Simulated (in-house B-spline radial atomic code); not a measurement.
# Bh⁹⁴⁺: excited configurations in jj coupling

Aim: the energies of several excited configurations of Bh⁹⁴⁺ above a reference configuration, each from its own self-consistent run.

The numbers are computed with in-house B-spline radial atomic code version 1 (Dirac-Hartree-Fock, average of configuration, Fermi nucleus, basis-set limit), except any that are marked as measured or tabulated.

### Step 1. Starting point

| Property | Result |
| --- | --- |
| element | bohrium (Z = 107) |
| charge | +94 |
| electrons | 13 |
| configuration | 1s2 2s2 2p6 3s2 3p-1 |
| Hamiltonian | Dirac-Coulomb |
| nucleus | Fermi, rms radius 5.973 fm |

In configurations, a minus sign after the shell means j = l − 1/2 and a plus sign j = l + 1/2; the count of electrons follows.

Settings, as recorded:

```ini
Z = 107
electrons = 13.0
configuration = 1s2 2s2 2p6 3s2 3p-1
hamiltonian = dirac
method = hf
spin_polarised = False
nucleus = fermi
rms_radius = 5.973322202599964
mass_number = 270
atomic_mass = 270.133366
speed_of_light = 137.035999084
```

The reference is known from an earlier run: -28162.413616 hartree in all. Up to eight levels, counted from the top:

| orbital | occupation | energy (eV) | <r> (bohr) |
| --- | --- | --- | --- |
| 1s1/2 | 2 | -180637.1 | 0.01069 |
| 2s1/2 | 2 | -43932.2 | 0.04346 |
| 2p1/2 | 2 | -43032.4 | 0.03422 |
| 2p3/2 | 4 | -34420.7 | 0.04629 |
| 3s1/2 | 2 | -17590.8 | 0.1089 |
| 3p1/2 | 1 | -17314.0 | 0.1004 |

### Step 2. Run with 1s2 2s2 2p-2 2p+3 3s2 3p-1 5s1

The settings differ from step 1 so:

```diff
@@ -2,3 +2,3 @@
 electrons = 13.0
-configuration = 1s2 2s2 2p6 3s2 3p-1
+configuration = 1s2 2s2 2p-2 2p+3 3s2 3p-1 5s1
 hamiltonian = dirac
```

From the run's result record (rounded, not every field):

```text
status: converged
scf [iteration, energy, orbital gradient]:
  - [1, -27064.395375, 23.2]
  - [2, -27109.7789569, 0.593]
  - [3, -27109.8095008, 0.287]
  - [4, -27109.8166887, 0.139]
  - [5, -27109.818898, 0.0042]
  - [6, -27109.8189, 1.32e-06]
  - [7, -27109.8189, 2e-08]
energy [hartree]: {"total": -27109.8189, "kinetic": 40959.699296, "nuclear": -69404.9813982, "coulomb": 1557.88466651, "exact_exchange": -222.421464352}
breit [hartree]: {"gaunt": 51.40382, "retardation": -3.979697, "frequency_dependence": -1.07861}
qed [hartree]: {"self_energy": 66.06424, "uehling": -22.04058, "wichmann_kroll": 1.349486}
recoil [hartree]: 0.03718007
total_with_corrections [hartree]: -27018.0630624
orbitals [hartree, bohr; first row names the columns]:
  - ["name", "occ", "eps", "<r>"]
  - ["1s1/2", 2.0, -6659.3722, 0.010685]
  - ["2s1/2", 2.0, -1628.4052, 0.043344]
  - ["2p1/2", 2.0, -1598.3976, 0.034096]
  - ["2p3/2", 3.0, -1279.7279, 0.046099]
  - ["3s1/2", 2.0, -653.34328, 0.10824]
  - ["3p1/2", 1.0, -643.99255, 0.099658]
  - ["5s1/2", 1.0, -212.14302, 0.33431]
sum_r [bohr^k]: {"-1": 649.1984, "1": 0.964998, "2": 0.1803415}
energy_minus_base [hartree]: 1052.59472
energy_minus_base_with_corrections [hartree]: 1049.70223
```

Wall time 0.19 s (1 thread, shared host).

energy_minus_base is the energy less that of the reference run.

### Step 3. Configuration 1s2 2s2 2p6 3s2 7d+1

The settings differ from step 2 so:

```diff
@@ -2,3 +2,3 @@
 electrons = 13.0
-configuration = 1s2 2s2 2p-2 2p+3 3s2 3p-1 5s1
+configuration = 1s2 2s2 2p6 3s2 7d+1
 hamiltonian = dirac
```

Result record:

```text
status: converged
scf [iteration, energy, orbital gradient]:
  - [1, -27573.381082, 20.6]
  - [2, -27620.4555247, 0.42]
  - [3, -27620.4802331, 0.204]
  - [4, -27620.486093, 0.0989]
  - [5, -27620.4879133, 0.00292]
  - [6, -27620.4879145, 6.1e-06]
  - [7, -27620.4879145, 1.74e-08]
energy [hartree]: {"total": -27620.4879145, "kinetic": 41123.7147447, "nuclear": -70137.0862855, "coulomb": 1638.52042961, "exact_exchange": -245.636803305}
breit [hartree]: {"gaunt": 53.18488, "retardation": -4.317418, "frequency_dependence": -1.57077}
qed [hartree]: {"self_energy": 66.01353, "uehling": -21.81918, "wichmann_kroll": 1.335598}
recoil [hartree]: 0.03798738
total_with_corrections [hartree]: -27527.6232832
orbitals [hartree, bohr; first row names the columns]:
  - ["name", "occ", "eps", "<r>"]
  - ["1s1/2", 2.0, -6650.9453, 0.010686]
  - ["2s1/2", 2.0, -1623.9645, 0.043418]
  - ["2p1/2", 2.0, -1590.8684, 0.034187]
  - ["2p3/2", 4.0, -1274.2577, 0.046231]
  - ["3s1/2", 2.0, -652.34518, 0.10856]
  - ["7d5/2", 1.0, -94.327004, 0.72213]
sum_r [bohr^k]: {"-1": 656.0352, "1": 1.300757, "2": 0.6329007}
energy_minus_base [hartree]: 541.925702
energy_minus_base_with_corrections [hartree]: 540.142012
```

Run time: 0.22 s. Hardware: 1 thread, shared host.

### Step 4. Configuration 1s2 2s2 2p6 3s1 3p-1 4d-1

The settings differ from step 3 so:

```diff
@@ -2,3 +2,3 @@
 electrons = 13.0
-configuration = 1s2 2s2 2p6 3s2 7d+1
+configuration = 1s2 2s2 2p6 3s1 3p-1 4d-1
 hamiltonian = dirac
```

Result record:

```text
status: converged
scf [iteration, energy, orbital gradient]:
  - [1, -27767.8412774, 22.5]
  - [2, -27814.2646891, 0.668]
  - [3, -27814.3035813, 0.323]
  - [4, -27814.3126639, 0.156]
  - [5, -27814.3154268, 0.00507]
  - [6, -27814.31543, 5.92e-06]
  - [7, -27814.31543, 1.61e-08]
energy [hartree]: {"total": -27814.31543, "kinetic": 41336.0733592, "nuclear": -70603.8700882, "coulomb": 1691.80385077, "exact_exchange": -238.32255179}
breit [hartree]: {"gaunt": 54.09542, "retardation": -4.4113, "frequency_dependence": -1.537479}
qed [hartree]: {"self_energy": 65.08365, "uehling": -21.50512, "wichmann_kroll": 1.320082}
recoil [hartree]: 0.03657127
total_with_corrections [hartree]: -27721.2336102
orbitals [hartree, bohr; first row names the columns]:
  - ["name", "occ", "eps", "<r>"]
  - ["1s1/2", 2.0, -6644.4383, 0.010688]
  - ["2s1/2", 2.0, -1618.4325, 0.043471]
  - ["2p1/2", 2.0, -1586.2003, 0.034197]
  - ["2p3/2", 4.0, -1269.0919, 0.046258]
  - ["3s1/2", 1.0, -649.38198, 0.10863]
  - ["3p1/2", 1.0, -638.60995, 0.10014]
  - ["4d3/2", 1.0, -298.33234, 0.20559]
sum_r [bohr^k]: {"-1": 660.3879, "1": 0.776102, "2": 0.09259693}
energy_minus_base [hartree]: 348.098186
energy_minus_base_with_corrections [hartree]: 346.531685
```

Run time: 0.22 s. Hardware: 1 thread, shared host.

### Step 5. Run with 1s2 2s2 2p-2 2p+3 3s2 3p-1 5g+1

The settings differ from step 4 so:

```diff
@@ -2,3 +2,3 @@
 electrons = 13.0
-configuration = 1s2 2s2 2p6 3s1 3p-1 4d-1
+configuration = 1s2 2s2 2p-2 2p+3 3s2 3p-1 5g+1
 hamiltonian = dirac
```

Result record:

```text
status: converged
scf [iteration, energy, orbital gradient]:
  - [1, -27033.5408129, 23.2]
  - [2, -27079.1112641, 0.593]
  - [3, -27079.1392779, 0.288]
  - [4, -27079.145889, 0.14]
  - [5, -27079.1479287, 0.004]
  - [6, -27079.1479304, 2.22e-06]
  - [7, -27079.1479304, 2.96e-08]
energy [hartree]: {"total": -27079.1479304, "kinetic": 40860.5524315, "nuclear": -69274.2007011, "coulomb": 1556.25375836, "exact_exchange": -221.753419252}
breit [hartree]: {"gaunt": 51.20887, "retardation": -3.949244, "frequency_dependence": -1.082008}
qed [hartree]: {"self_energy": 65.83209, "uehling": -21.9596, "wichmann_kroll": 1.344969}
recoil [hartree]: 0.03712756
total_with_corrections [hartree]: -26987.7157255
orbitals [hartree, bohr; first row names the columns]:
  - ["name", "occ", "eps", "<r>"]
  - ["1s1/2", 2.0, -6659.8813, 0.010685]
  - ["2s1/2", 2.0, -1628.4711, 0.043341]
  - ["2p1/2", 2.0, -1598.6024, 0.034091]
  - ["2p3/2", 3.0, -1279.8136, 0.046091]
  - ["3s1/2", 2.0, -653.02905, 0.10823]
  - ["3p1/2", 1.0, -643.76735, 0.099627]
  - ["5g9/2", 1.0, -181.47172, 0.28657]
sum_r [bohr^k]: {"-1": 647.9739, "1": 0.9171609, "2": 0.1441836}
energy_minus_base [hartree]: 1083.26569
energy_minus_base_with_corrections [hartree]: 1080.04957
```

Wall time 0.24 s (1 thread, shared host).

### Step 6. 1s2 2s2 2p6 3s1 3p-1 6f+1

The settings differ from step 5 so:

```diff
@@ -2,3 +2,3 @@
 electrons = 13.0
-configuration = 1s2 2s2 2p-2 2p+3 3s2 3p-1 5g+1
+configuration = 1s2 2s2 2p6 3s1 3p-1 6f+1
 hamiltonian = dirac
```

Result record:

```text
status: converged
scf [iteration, energy, orbital gradient]:
  - [1, -27596.2882053, 22.6]
  - [2, -27642.8892196, 0.664]
  - [3, -27642.9264768, 0.322]
  - [4, -27642.9351946, 0.156]
  - [5, -27642.9378535, 0.00493]
  - [6, -27642.9378564, 4.88e-06]
  - [7, -27642.9378564, 2.55e-08]
energy [hartree]: {"total": -27642.9378564, "kinetic": 41143.2047122, "nuclear": -70198.223889, "coulomb": 1649.6718563, "exact_exchange": -237.590535817}
breit [hartree]: {"gaunt": 53.80692, "retardation": -4.359896, "frequency_dependence": -1.538026}
qed [hartree]: {"self_energy": 65.0867, "uehling": -21.50771, "wichmann_kroll": 1.320233}
recoil [hartree]: 0.03655593
total_with_corrections [hartree]: -27550.0930838
orbitals [hartree, bohr; first row names the columns]:
  - ["name", "occ", "eps", "<r>"]
  - ["1s1/2", 2.0, -6648.2511, 0.010688]
  - ["2s1/2", 2.0, -1621.9528, 0.043462]
  - ["2p1/2", 2.0, -1589.7456, 0.034187]
  - ["2p3/2", 4.0, -1272.6126, 0.046243]
  - ["3s1/2", 1.0, -652.13717, 0.10854]
  - ["3p1/2", 1.0, -641.41763, 0.10005]
  - ["6f7/2", 1.0, -126.95255, 0.4966]
sum_r [bohr^k]: {"-1": 656.5969, "1": 1.066831, "2": 0.3238474}
energy_minus_base [hartree]: 519.47576
energy_minus_base_with_corrections [hartree]: 517.672211
```

Wall time 0.27 s (1 thread, shared host).

### Step 7. Configuration 1s2 2s2 2p6 3s2 3p+1

The settings differ from step 6 so:

```diff
@@ -2,3 +2,3 @@
 electrons = 13.0
-configuration = 1s2 2s2 2p6 3s1 3p-1 6f+1
+configuration = 1s2 2s2 2p6 3s2 3p+1
 hamiltonian = dirac
```

Result record:

```text
status: converged
scf [iteration, energy, orbital gradient]:
  - [1, -28028.8052029, 20.5]
  - [2, -28075.3198617, 0.571]
  - [3, -28075.3550553, 0.277]
  - [4, -28075.3633148, 0.134]
  - [5, -28075.3658443, 0.00397]
  - [6, -28075.3658468, 1.22e-05]
  - [7, -28075.3658468, 3.24e-08]
energy [hartree]: {"total": -28075.3658468, "kinetic": 41621.8898259, "nuclear": -71183.0596976, "coulomb": 1735.09092046, "exact_exchange": -249.286895628}
breit [hartree]: {"gaunt": 54.1317, "retardation": -4.507735, "frequency_dependence": -1.693483}
qed [hartree]: {"self_energy": 66.18745, "uehling": -21.8116, "wichmann_kroll": 1.335421}
recoil [hartree]: 0.03825049
total_with_corrections [hartree]: -27981.6858468
orbitals [hartree, bohr; first row names the columns]:
  - ["name", "occ", "eps", "<r>"]
  - ["1s1/2", 2.0, -6641.4359, 0.010687]
  - ["2s1/2", 2.0, -1616.0256, 0.043443]
  - ["2p1/2", 2.0, -1582.4187, 0.034214]
  - ["2p3/2", 4.0, -1266.5833, 0.046269]
  - ["3s1/2", 2.0, -647.12432, 0.10881]
  - ["3p3/2", 1.0, -549.2194, 0.11848]
sum_r [bohr^k]: {"-1": 665.8104, "1": 0.6978663, "2": 0.06212532}
energy_minus_base [hartree]: 87.0477696
energy_minus_base_with_corrections [hartree]: 86.0794483
```

Run time: 0.16 s. Hardware: 1 thread, shared host.

Radial density 4πr²n(r) and radial functions P(r) = rR(r):

| r (bohr) | 4πr²n | 3s1/2 | 3p3/2 |
| --- | --- | --- | --- |
| 0.000817 | 43.35 | 0.8577 | 0.0157 |
| 0.00113 | 61.53 | 1.0064 | 0.0280 |
| 0.00157 | 85.12 | 1.1583 | 0.0502 |
| 0.00219 | 113.5 | 1.2937 | 0.0894 |
| 0.00303 | 142.6 | 1.3763 | 0.1552 |
| 0.00421 | 167.4 | 1.3608 | 0.2664 |
| 0.00584 | 179.1 | 1.1807 | 0.4443 |
| 0.00811 | 171.9 | 0.7633 | 0.7152 |
| 0.0113 | 151.0 | 0.0589 | 1.0961 |
| 0.0156 | 138.8 | -0.8390 | 1.5372 |
| 0.0217 | 155.4 | -1.7144 | 1.9259 |
| 0.0301 | 181.6 | -2.0353 | 1.9629 |
| 0.0418 | 161.7 | -1.2469 | 1.2684 |
| 0.0580 | 92.77 | 0.7000 | -0.3197 |
| 0.0805 | 48.24 | 2.7708 | -2.2430 |
| 0.112 | 36.14 | 3.3427 | -3.1993 |
| 0.155 | 15.22 | 2.1265 | -2.4367 |
| 0.215 | 1.881 | 0.6764 | -0.9729 |
| 0.299 | 0.04437 | 0.0874 | -0.1691 |
| 0.415 | 0.0001234 | 0.0035 | -0.0099 |

Clear maxima of the radial density (full grid of the record): 0.0058, 0.030 bohr.

X-ray form factor of the spherical density:

| sinθ/λ (1/Å) | f (electrons) |
| --- | --- |
| 0 | 13.000 |
| 0.1 | 12.995 |
| 0.2 | 12.982 |
| 0.3 | 12.959 |
| 0.4 | 12.927 |
| 0.6 | 12.837 |
| 0.8 | 12.714 |
| 1 | 12.559 |
| 1.4 | 12.165 |
| 1.8 | 11.680 |
| 2.5 | 10.700 |
| 4 | 8.569 |
| 6 | 6.468 |

### Step 8. Energies above the reference

| net move | configuration | energy above the reference (eV) | with Breit, QED, recoil (eV) | largest <r> (bohr) |
| --- | --- | --- | --- | --- |
| 3p1/2 → 3p3/2 | 1s2 2s2 2p6 3s2 3p+1 | 2368.69 | 2342.34 | 0.118 |
| 3s → 4d3/2 | 1s2 2s2 2p6 3s1 3p-1 4d-1 | 9472.23 | 9429.61 | 0.206 |
| 3s → 6f7/2 | 1s2 2s2 2p6 3s1 3p-1 6f+1 | 14135.7 | 14086.6 | 0.497 |
| 3p1/2 → 7d5/2 | 1s2 2s2 2p6 3s2 7d+1 | 14746.5 | 14698.0 | 0.722 |
| 2p3/2 → 5s | 1s2 2s2 2p-2 2p+3 3s2 3p-1 5s1 | 28642.6 | 28563.9 | 0.334 |
| 2p3/2 → 5g9/2 | 1s2 2s2 2p-2 2p+3 3s2 3p-1 5g+1 | 29477.2 | 29389.6 | 0.287 |

What this shows: The lowest of them is 3p1/2 → 3p3/2 at 2368.69 eV and the highest 2p3/2 → 5g9/2 at 29477.2 eV. Koopmans' estimate of the ionisation threshold is 17314.0 eV; 2 configurations exceed it by over 2 % and could autoionise. These are averages over configurations, without correlation, not spectroscopic levels.
